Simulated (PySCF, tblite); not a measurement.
**C₂H₉BrGeSi₃: geometry, infrared bands and NMR shifts**

Aim: predict the infrared bands and NMR shifts of C₂H₉BrGeSi₃ (`C#C[SiH2][Si@@]([SiH3])([GeH3])Br`).

Computed with tblite 0.8.0 and PySCF 2.14.0, with density-fitted response routines of our own, on a single molecule in the gas phase. Atoms are numbered from 0 throughout.

**1. The molecule as given**

16 atoms, charge 0, multiplicity 1; geometry from: force field or distance geometry start.

Bonds of the start (Å): C0–C1 1.20, C1–Si2 1.82, Si2–Si3 2.24, Si3–Si4 2.22, Si3–Ge5 2.31, Si3–Br6 2.26, C0–H7 1.06, Si2–H8 1.47, Si2–H9 1.47, Si4–H10 1.47, Si4–H11 1.47, Si4–H12 1.47, Ge5–H13 1.55, Ge5–H14 1.55, Ge5–H15 1.55.

**2. Geometry optimisation with GFN2-xTB**

The job: settings as JSON, then the geometry in Å.

```
{"job": {"kind": "relax", "xc": "GFN2-xTB", "basis": "xTB"}, "charge": 0, "multiplicity": 1}
C      2.775000     0.478500    -1.751900
C      2.268600     0.039600    -0.755900
Si     1.532900    -0.638500     0.768000
Si    -0.681500    -0.304100     0.669000
Si    -1.095200     1.873700     0.536200
Ge    -1.535800    -1.378100    -1.190900
Br    -1.645900    -1.141600     2.532300
H      3.204900     0.878300    -2.629400
H      1.808200    -2.078400     0.858300
H      2.069400     0.057800     1.942700
H     -2.549300     2.090500     0.452600
H     -0.454300     2.401900    -0.680800
H     -0.554800     2.555300     1.724000
H     -1.238900    -2.897500    -1.087000
H     -0.848600    -0.794100    -2.452100
H     -3.062300    -1.134200    -1.252300
```

Launch:

```
$ OMP_NUM_THREADS=1 python probes_run.py task.json out
```

The driver reads the jobs from task.json and runs them one after another.

What it wrote:

```text
step      E/eV     max force
  0    -544.03719    1.814
  1    -544.12978    0.874
  2    -544.20808    0.531
  3    -544.23571    1.718
  4    -544.27134    0.747
  5    -544.30538    0.487
  6    -544.36487    0.353
  7    -544.38300    0.393
  8    -544.41997    0.340
  9    -544.43328    0.328
 10    -544.44081    0.227
 11    -544.44597    0.288
 12    -544.45542    0.333
 13    -544.46277    0.268
 14    -544.46713    0.145
 15    -544.46876    0.085
 16    -544.46936    0.065
 17    -544.46979    0.059
 18    -544.47044    0.081
 19    -544.47129    0.077
 20    -544.47222    0.083
 21    -544.47301    0.065
 22    -544.47372    0.073
 23    -544.47455    0.096
 24    -544.47565    0.102
 25    -544.47677    0.102
 26    -544.47758    0.072
 27    -544.47817    0.062
 28    -544.47882    0.075
 29    -544.47964    0.079
 30    -544.48053    0.077
 31    -544.48121    0.072
 32    -544.48167    0.068
 33    -544.48199    0.055
 34    -544.48216    0.033
 35    -544.48222    0.016
 36    -544.48225    0.015
 37    -544.48231    0.024
 38    -544.48240    0.041
 39    -544.48254    0.046
 40    -544.48267    0.033
 41    -544.48274    0.021
 42    -544.48278    0.020
 43    -544.48282    0.021
 44    -544.48290    0.028
 45    -544.48300    0.031
 46    -544.48309    0.027
 47    -544.48314    0.017
 48    -544.48318    0.018
 49    -544.48323    0.019
 50    -544.48330    0.032
 51    -544.48340    0.043
 52    -544.48352    0.043
 53    -544.48366    0.031
 54    -544.48378    0.025
 55    -544.48386    0.018
 56    -544.48392    0.020
 57    -544.48397    0.022
 58    -544.48406    0.030
 59    -544.48418    0.043
 60    -544.48431    0.038
 61    -544.48438    0.020
 62    -544.48441    0.011
 63    -544.48443    0.013
 64    -544.48447    0.025
 65    -544.48454    0.037
 66    -544.48463    0.041
 67    -544.48471    0.030
 68    -544.48475    0.013
 69    -544.48477    0.011
 70    -544.48479    0.014
 71    -544.48481    0.018
 72    -544.48484    0.022
 73    -544.48487    0.017
 74    -544.48488    0.007
```

The steps of the relaxation: (not every step is listed)

```csv
step,energy from step 0 (eV),largest force (eV/Å)
0,0.0000,1.8141
1,-0.0926,0.8738
2,-0.1709,0.5312
3,-0.1985,1.7177
4,-0.2341,0.7472
5,-0.2682,0.4870
6,-0.3277,0.3535
7,-0.3458,0.3928
8,-0.3828,0.3404
14,-0.4299,0.1448
20,-0.4350,0.0832
26,-0.4404,0.0723
32,-0.4445,0.0682
38,-0.4452,0.0406
44,-0.4457,0.0275
50,-0.4461,0.0324
56,-0.4467,0.0203
62,-0.4472,0.0112
68,-0.4476,0.0135
69,-0.4476,0.0114
70,-0.4476,0.0142
71,-0.4476,0.0185
72,-0.4476,0.0220
73,-0.4477,0.0166
74,-0.4477,0.0070
```

Close pairs (by a distance rule), those that changed most:

```csv
bond,before (Å),after (Å),change (Å)
Si3–Si4,2.221,2.341,+0.120
Si2–Si3,2.242,2.354,+0.113
Si3–Ge5,2.311,2.368,+0.056
Ge5–H13,1.552,1.501,-0.051
Ge5–H14,1.550,1.501,-0.049
Si3–Br6,2.259,2.306,+0.047
Ge5–H15,1.547,1.501,-0.046
C1–Si2,1.823,1.848,+0.025
```

The final coordinates are the input of the step that follows.

**3. Infrared spectrum with GFN2-xTB**

The job: settings as JSON, then the geometry in Å.

```
{"job": {"kind": "ir", "xc": "GFN2-xTB", "basis": "xTB"}, "charge": 0, "multiplicity": 1}
C      2.854532     0.432494    -1.731714
C      2.416746    -0.035949    -0.714466
Si     1.681254    -0.746329     0.825099
Si    -0.593453    -0.183503     0.598617
Si    -1.235725     2.067720     0.572847
Ge    -1.564375    -1.414190    -1.175666
Br    -1.635702    -1.131453     2.423665
H      3.250104     0.839524    -2.618341
H      1.966995    -2.185946     0.843690
H      2.314306    -0.103366     1.981659
H     -2.686904     2.246072     0.503768
H     -0.622823     2.673376    -0.610345
H     -0.739440     2.744539     1.770696
H     -1.344431    -2.898171    -1.132669
H     -1.017572    -1.010289    -2.514214
H     -3.051110    -1.285585    -1.339743
```

What it wrote:

```text
mode    cm-1     km/mol
  1      11.2      0.30
  2      40.1      0.83
  3      43.6      0.21
  4      49.1      0.03
  5      59.3      0.76
  6      65.9      0.63
  7      85.0      9.39
  8      95.2     17.05
  9      99.3      2.09
 10     202.5      1.96
 11     223.8      4.24
 12     258.0     20.57
 13     328.6      9.35
 14     332.0     25.38
 15     344.2     29.51
 16     375.1      7.08
 17     386.1     10.58
 18     439.1      2.23
 19     452.7      3.81
 20     477.9      3.96
 21     531.6     33.35
 22     623.3    281.82
 23     675.7     10.06
 24     686.4     21.81
 25     689.4    369.76
 26     751.5    911.98
 27     775.3    228.97
 28     783.3    136.56
 29     800.4     88.83
 30     803.4    613.64
 31     878.5    114.88
 32     885.9    115.98
 33    1920.4    199.42
 34    2016.1    413.87
 35    2020.2    448.05
 36    2203.8     26.50
 37    2208.9    260.54
 38    2219.8    126.22
 39    2245.0    141.04
 40    2251.2    319.77
 41    2261.7    331.07
 42    3349.9      0.32
```

The strongest bands and the atoms that carry them (share of the mass-weighted mode):

```csv
cm⁻¹,km/mol,atoms
623,281.8,"H9 36 %, H8 36 %"
689,369.8,"H7 37 %, Si2 23 %, C0 15 %"
752,912.0,"H10 29 %, H11 26 %, H12 25 %"
803,613.6,"H14 28 %, H13 26 %, H15 26 %"
2016,413.9,"H15 61 %, H13 31 %"
2020,448.1,"H14 59 %, H13 36 %"
2251,319.8,"H10 63 %, H11 32 %"
2262,331.1,H12 89 %
```

**4. Shielding tensors: PBE0/pcSseg-1**

The job, as its differences from that of step 3:

```diff
@@ -1,2 +1,2 @@
-{"job": {"kind": "ir", "xc": "GFN2-xTB", "basis": "xTB"}, "charge": 0, "multiplicity": 1}
+{"job": {"kind": "nmr", "xc": "PBE0", "basis": "pcSseg-1"}, "charge": 0, "multiplicity": 1}
 C      2.854532     0.432494    -1.731714
```

With the program's defaults for keys left out, this is: GIAO PBE0/pcSseg-1 NMR shielding, non-relativistic, gas phase.

What it wrote:

```text
coarse grid: 66592 points
cycle   1  E = -5599.6032438311  dE = -1.552e+00  |g| = 1.113e+00  |ddm| = 3.934e+00
cycle   2  E = -5599.5905287834  dE =  1.272e-02  |g| = 9.076e-01  |ddm| = 1.206e+00
cycle   3  E = -5599.6786251390  dE = -8.810e-02  |g| = 1.836e-01  |ddm| = 7.985e-01
cycle   4  E = -5599.6834729998  dE = -4.848e-03  |g| = 5.740e-02  |ddm| = 1.961e-01
cycle   5  E = -5599.6839868122  dE = -5.138e-04  |g| = 2.706e-02  |ddm| = 6.083e-02
cycle   6  E = -5599.6841668256  dE = -1.800e-04  |g| = 4.682e-03  |ddm| = 2.016e-02
cycle   7  E = -5599.6841723259  dE = -5.500e-06  |g| = 1.217e-03  |ddm| = 7.432e-03
final grid: 132656 points
cycle   8  E = -5599.6841069697  dE =  5.074e-07  |g| = 1.855e-03  |ddm| = 4.958e-03
cycle   9  E = -5599.6841052439  dE =  1.726e-06  |g| = 3.137e-03  |ddm| = 6.224e-03
cycle  10  E = -5599.6841079335  dE = -2.690e-06  |g| = 5.639e-04  |ddm| = 3.525e-03
cycle  11  E = -5599.6841080172  dE = -8.375e-08  |g| = 5.263e-05  |ddm| = 4.877e-04
cycle  12  E = -5599.6841080177  dE = -4.811e-10  |g| = 8.005e-06  |ddm| = 5.647e-05
converged SCF energy = -5599.6841080177

GIAO shielding tensors (ppm)
atom      isotropic    diamagn.    paramagn.     s11        s22        s33       span
  0 C       77.936     260.238    -182.302     -5.038     -4.194    243.038    248.076
  1 C      104.045     261.390    -157.345      9.163     13.067    289.904    280.741
  2 Si     438.578     879.406    -440.828    413.307    440.694    461.732     48.424
  3 Si     367.192     879.016    -511.824    307.280    336.190    458.105    150.825
  4 Si     449.582     879.974    -430.393    425.535    448.357    474.853     49.317
  5 Ge    1661.329    2757.534   -1096.204   1603.631   1641.961   1738.396    134.765
  6 Br    2812.661    3124.593    -311.932   2768.972   2803.430   2865.582     96.609
  7 H       29.636      33.039      -3.403     24.296     24.808     39.804     15.507
  8 H       27.029      27.712      -0.683     23.722     25.563     31.803      8.081
  9 H       27.039      27.666      -0.627     23.352     25.497     32.266      8.914
 10 H       27.786      28.949      -1.163     24.185     26.090     33.083      8.899
 11 H       27.838      29.631      -1.792     23.945     26.109     33.461      9.516
 12 H       27.764      28.813      -1.049     24.174     25.560     33.558      9.384
 13 H       28.104      29.765      -1.661     21.565     22.901     39.847     18.281
 14 H       28.184      30.571      -2.386     21.051     23.125     40.377     19.325
 15 H       28.122      29.805      -1.683     21.439     22.965     39.961     18.522
```

Wall time 77 s (1 thread of Arm Neoverse V1, shared host); peak memory 1.1 GiB.

Shifts follow as δ = σ(reference) − σ, with reference shieldings (ppm) from runs at the same level and on the same kind of geometry: 1H TMS 31.72, 13C TMS 186.9, 29Si TMS 349.2, 73Ge GeMe4 1331, 79Br HBr 2622. The references are single molecules in the gas phase. Atoms listed in one row are averaged.

| atoms | environment | σ (ppm) | δ (ppm) |
| --- | --- | --- | --- |
| C0 | terminal alkyne carbon | 77.9 | 109.0 |
| C1 | alkyne carbon | 104.0 | 82.9 |
| H8 | hydrogen on a silicon bonded to C, Si | 27.03 | 4.69 |
| H9 | hydrogen on a silicon bonded to C, Si | 27.04 | 4.68 |
| H10, H11, H12 | hydrogen on a silicon bonded to Si | 27.80 | 3.92 |
| H13, H14, H15 | hydrogen on a germanium bonded to Si | 28.14 | 3.58 |
| H7 | hydrogen on a terminal alkyne carbon | 29.64 | 2.08 |
| Si3 | silicon bonded to Br, Ge, 2 Si | 367.2 | -18.0 |
| Si2 | silicon bonded to C, Si, 2 H | 438.6 | -89.4 |
| Si4 | silicon bonded to Si, 3 H | 449.6 | -100.4 |
| Ge5 | germanium bonded to Si, 3 H | 1661 | -330 |
| Br6 | bromine bonded to Si | 2813 | -191 |

The run also stored atomic charges by several schemes (e):

| atoms | Mulliken | IAO | Hirshfeld | ESP fit |
| --- | --- | --- | --- | --- |
| C0 | -0.19 | -0.18 | -0.08 | -0.36 |
| C1 | -0.19 | -0.33 | -0.16 | -0.09 |
| Si2 | 0.53 | 0.52 | 0.27 | 0.27 |
| Si3 | 0.05 | 0.17 | 0.12 | -0.04 |
| Si4 | 0.33 | 0.33 | 0.22 | 0.23 |
| Ge5 | -0.07 | 0.20 | 0.19 | 0.10 |
| Br6 | -0.36 | -0.28 | -0.14 | -0.15 |

Mayer bond orders: C0–C1 2.55, C1–Si2 0.90, Si2–Si3 0.84, Si3–Si4 0.86, Si3–Ge5 0.88, Si3–Br6 0.83.

Orbitals, density, ELF and potential are computed afterwards from the orbital file.

Frontier orbitals at PBE0/pcSseg-1, with the share of their density that lies nearest to each atom:

| orbital | energy (eV) | lies on |
| --- | --- | --- |
| HOMO | -7.68 | Br6 41 %; Si3 15 %; Si2 9 % |
| LUMO | -1.41 | Si3 37 %; Br6 18 %; Si2 7 % |

ELF in a plane through or near 3 of the atoms.

Ten even steps from '0' (0.00) to '9' (1.00):
```
0000000000000000000000000000
0000000000000000000000000000
0000000000000013200000000000
0000000000001699940000000000
0000000000001799951232000000
0000000000001476335899400000
0000000000000222725999600000
0000001110000232524897300000
0000245665300378863100000000
0000457746611345752000000000
0001468662711334663000000000
0000357766600269985567510000
0000134443100035161899960000
0000001110000022150799950000
0000000000000027886345300000
0000000000000038998200000000
0000000000000016996100000000
0000000000000000110000000000
0000000000000000000000000000
0000000000000000000000000000
```
The map spans 12.3 Å across and 11.7 Å up, centred on the molecule. Atoms in the plane (x, y in Å): C1 (-2.5, -0.2), Si4 (1.6, -1.9), Ge5 (1.2, 2.0).

log10 of the density (e/Å³) in the same plane.

Ten even steps from ' ' (-4.0) to '@' (1.5):
```
                                                        
                            ........                    
                        ..::------::::....              
                      ::--====++++==----::::..          
                    ..::--==++****++======--::..        
                  ....--==++****##****++++==--::        
          ..::::::::::--==++**%%@@%%****++==--::        
      ..::------==------==++**##@@##****++==--::        
    ..::--==++++**++++====++********++====--::..        
    ..--==++**######**++++++******++++==--::::..        
    ::--==++**##@@##**++++++********++==----::::        
    ..--==++****##****====++++********++++==--::..      
      ::--======++====----==++**##%%##****++==--::      
        ::::----------::--==++**##@@******++==--..      
          ..............::--==++******++++==--::..      
                      ..::--==++****++==----::..        
                        ..::--========--::::..          
                          ....::::::::::..              
                              ........                  
                                                        
```
The map spans 12.3 Å across and 11.7 Å up, centred on the molecule. Atoms in the plane (x, y in Å): C1 (-2.5, -0.2), Si4 (1.6, -1.9), Ge5 (1.2, 2.0).

On the surface of density 0.002 e/bohr³ the electrostatic potential runs from -0.56 V near C1 to 1.45 V near H7.

**5. What came out**

```
                                                              quantity                             value
                             strongest single infrared mode (GFN2-xTB)              752 cm⁻¹, 912 km/mol
                                          zero-point energy (GFN2-xTB)                     51.4 kcal/mol
                                13C shifts against TMS (PBE0/pcSseg-1)                   109.0, 82.9 ppm
1H shifts against TMS (PBE0/pcSseg-1, means over atoms taken as alike)  4.69, 4.68, 3.92, 3.58, 2.08 ppm
                               29Si shifts against TMS (PBE0/pcSseg-1)          -18.0, -89.4, -100.4 ppm
                             73Ge shifts against GeMe4 (PBE0/pcSseg-1)                          -330 ppm
                               79Br shifts against HBr (PBE0/pcSseg-1)                          -191 ppm
                                 surface potential, least and greatest                -0.56 V and 1.45 V
```

**Reading.** Relaxing lowered the energy by 0.448 eV in 74 steps; the close pair that moved most is Si3–Si4, from 2.221 to 2.341 Å. No mode is imaginary among the 42: a minimum at this level. The strongest single mode, at 752 cm⁻¹, has its largest shares on H10, H11 and H12 (the list is cut at 3 atoms). Unscaled tight-binding wavenumbers are off by several per cent, some by more. Its intensities can rank the bands wrongly. At PBE0/pcSseg-1: The largest span, 281 ppm, is at C1, where the paramagnetic term is -157 ppm. By nearest atom (PBE0/pcSseg-1), the HOMO sits on Br6 41 %; Si3 15 % and the LUMO on Si3 37 %; Br6 18 %. Spin-orbit coupling is left out, which matters for shieldings and couplings at and beside the heavy atoms.
